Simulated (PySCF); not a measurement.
**RbI (SMILES [Rb][I]): levels of theory compared**

Aim: a comparison of 6 runs (HF/STO-3G, B2PLYP/def2-TZVPP, CAM-B3LYP/def2-TZVPP, wB97M-V/def2-TZVPP, SCS-MP2/def2-TZVPP, CCSD(T)/def2-TZVPP) of RbI. Input form: a Python script.

The results are computed with PySCF 2.14.0.

2 further runs of the same task are left out: 2 set aside as unsound or not needed.

### 1 The system as given

RbI: 2 atoms, total charge 0, spin state singlet. SMILES: `[Rb][I]`. The bond length is the measured one.

Bond lengths: Rb1–I2 3.177 Å.

### 2 The energy at HF/STO-3G (run 1)

calc.py

```python
from pyscf import gto

mol = gto.M(
    atom='Rb 0.000000 0.000000 0.000000; I 0.000000 0.000000 3.176879',
    basis='sto-3g',
    max_memory=1860,
    verbose=3,
)

myscf = mol.RHF()
myscf.conv_tol = 1e-10
myscf.kernel()
if not myscf.converged:
    myscf = myscf.newton().run(myscf.mo_coeff, myscf.mo_occ)

etot = myscf.e_tot
print('Final energy', etot)
```

On the command line:

```
$ OMP_NUM_THREADS=1 python calc.py
```

The log of the run:

```text
converged SCF energy = -9758.45049898442
Final energy -9758.450498984419
```

Wall time 1.5 s (1 thread of Intel Xeon at 2.70GHz, shared host); peak memory 0.12 GiB.

### 3 A single-point energy at B2PLYP/def2-TZVPP (core potential) (run 2)

job.py

```python
# RbI
from pyscf import gto, dft, mp

system = gto.M(
    atom='''
Rb     0.000000     0.000000     0.000000
I      0.000000     0.000000     6.003431
''',
    ecp='def2-svp',
    verbose=3,
    basis='def2-tzvpp',
    unit='bohr',
    max_memory=1860,
)

mf = dft.RKS(system)
mf.xc = '0.53*HF + 0.47*B88, 0.73*LYP'
mf.grids.level = 5
mf.conv_tol = 1e-10
mf.kernel()
if not mf.converged:
    mf = mf.newton().run(mf.mo_coeff, mf.mo_occ)

pt = mp.MP2(mf, frozen=4).run()
etot = mf.e_tot + 0.27 * pt.e_corr
print('PT2 part  %.8f' % (0.27 * pt.e_corr))
print('E = %.10f Eh' % etot)
```

On the command line:

```
$ OMP_NUM_THREADS=1 python job.py
```

The log of the run:

```text
converged SCF energy = -321.460828146199
E(RMP2) = -322.144396855309  E_corr = -0.683568709109888
E(SCS-RMP2) = -322.073602813408  E_corr = -0.612774667209001
PT2 part  -0.18456355
E = -321.6453916977 Eh
```

It took 13 s on 1 thread of Intel Xeon at 2.70GHz, shared host; peak memory 0.42 GiB.

### 4 The energy at CAM-B3LYP/def2-TZVPP (core potential) (run 3)

calc.py

```python
from pyscf import gto, dft

molecule = gto.M(
    atom='Rb 0.000000 0.000000 0.000000; I 0.000000 0.000000 3.176879',
    ecp={'Rb': 'def2-svp', 'I': 'def2-svp'},
    spin=0,
    verbose=3,
    basis='def2-tzvpp',
    max_memory=1860,
    charge=0,
)

mf = dft.RKS(molecule)
mf.xc = 'cam-b3lyp'
mf.grids.level = 5
mf.conv_tol = 1e-10
mf.kernel()
if not mf.converged:
    mf = mf.newton().run(mf.mo_coeff, mf.mo_occ)

e_final = mf.e_tot
print('E(%s) = %.9f' % ('CAM-B3LYP', e_final))
```

On the command line:

```
$ OMP_NUM_THREADS=1 python calc.py
```

The log of the run:

```text
converged SCF energy = -321.869409255084
E(CAM-B3LYP) = -321.869409255
```

Wall time 18 s (1 thread of Intel Xeon at 2.70GHz, shared host); peak memory 0.42 GiB.

Runs 4 to 5 aren't shown in full; the table further down has their settings and results.

### 5 The energy at CCSD(T)/def2-TZVPP (core potential) (run 6)

calc.py

```python
from pyscf import gto, cc

molecule = gto.M(
    atom='''
Rb     0.000000     0.000000     0.000000
I      0.000000     0.000000     3.176879
''',
    max_memory=1860,
    verbose=3,
    ecp={'Rb': 'def2-svp', 'I': 'def2-svp'},
    basis='def2-tzvpp',
)

mf = molecule.RHF()
mf.conv_tol = 1e-10
mf.kernel()
if not mf.converged:
    mf = mf.newton().run(mf.mo_coeff, mf.mo_occ)

mycc = cc.CCSD(mf, frozen=4)
mycc.kernel()
e_t = mycc.ccsd_t()
etot = mycc.e_tot + e_t
print('Final energy', etot)
```

On the command line:

```
$ OMP_NUM_THREADS=1 python calc.py
```

The log of the run:

```text
converged SCF energy = -320.556162343029
E(CCSD) = -321.131910193587  E_corr = -0.5757478505580268
CCSD(T) correction = -0.0112587161811651
Final energy -321.1431689097682
```

It took 38 s on 1 thread of Intel Xeon at 2.70GHz, shared host; peak memory 0.54 GiB.

### 6 Overview of the runs

```
run                                  level  core potential  frozen core orbitals   energy (Eh)  dipole moment (D) of the reference  HOMO energy (eV)  LUMO energy (eV)  wall time
  1                              HF/STO-3G               –                     –  -9758.450499                               12.52             -3.56              6.74      1.5 s
  2     B2PLYP/def2-TZVPP (core potential)        def2-svp                     4   -321.645392                               11.77             -6.20             -1.10       13 s
  3  CAM-B3LYP/def2-TZVPP (core potential)        def2-svp                     –   -321.869409                               11.67             -6.59             -1.10       18 s
  4    wB97M-V/def2-TZVPP (core potential)        def2-svp                     –   -321.813673                               11.72             -7.46             -0.96       40 s
  5    SCS-MP2/def2-TZVPP (core potential)        def2-svp                     4   -321.088079                               12.16             -7.69             -0.41      2.5 s
  6    CCSD(T)/def2-TZVPP (core potential)        def2-svp                     4   -321.143169                               12.16             -7.69             -0.41       38 s
```

### 7 Summary of results

| quantity | value |
| --- | --- |
| run 6: total energy | -321.14317 Eh |
| run 6: dipole moment (Hartree–Fock density) | 12.16 D |
| run 6: HOMO energy (Hartree–Fock orbitals) | -7.69 eV |
| run 6: LUMO energy (Hartree–Fock orbitals) | -0.41 eV |
| run 6: HOMO–LUMO gap (Hartree–Fock orbitals) | 7.29 eV |
| run 6: correlation energy (4 core orbitals frozen) | -587.0 mEh |
| run 6: (T) correction | -11.26 mEh |
| run 6: T1 diagnostic | 0.007 |

What this shows: Over runs 1, 2, 3, 4 the dipole moment (its size) runs from 11.67 D (CAM-B3LYP/def2-TZVPP) to 12.52 D (HF/STO-3G). The two ends differ in method and basis and core potential. Over runs 1, 2, 3, 4 the HOMO–LUMO gap runs from 5.10 eV (B2PLYP/def2-TZVPP) to 10.30 eV (HF/STO-3G). A double hybrid's value is that of its SCF part. Totals of different functionals can't be ranked against each other. Some runs of one species differ in core potentials or relativity; totals across that change don't compare. In run 1 the basis is minimal, so the values are rough. In run 1 relativity is left out where basis or elements ask for it. All runs together took 1.9 min, the longest 40 s.
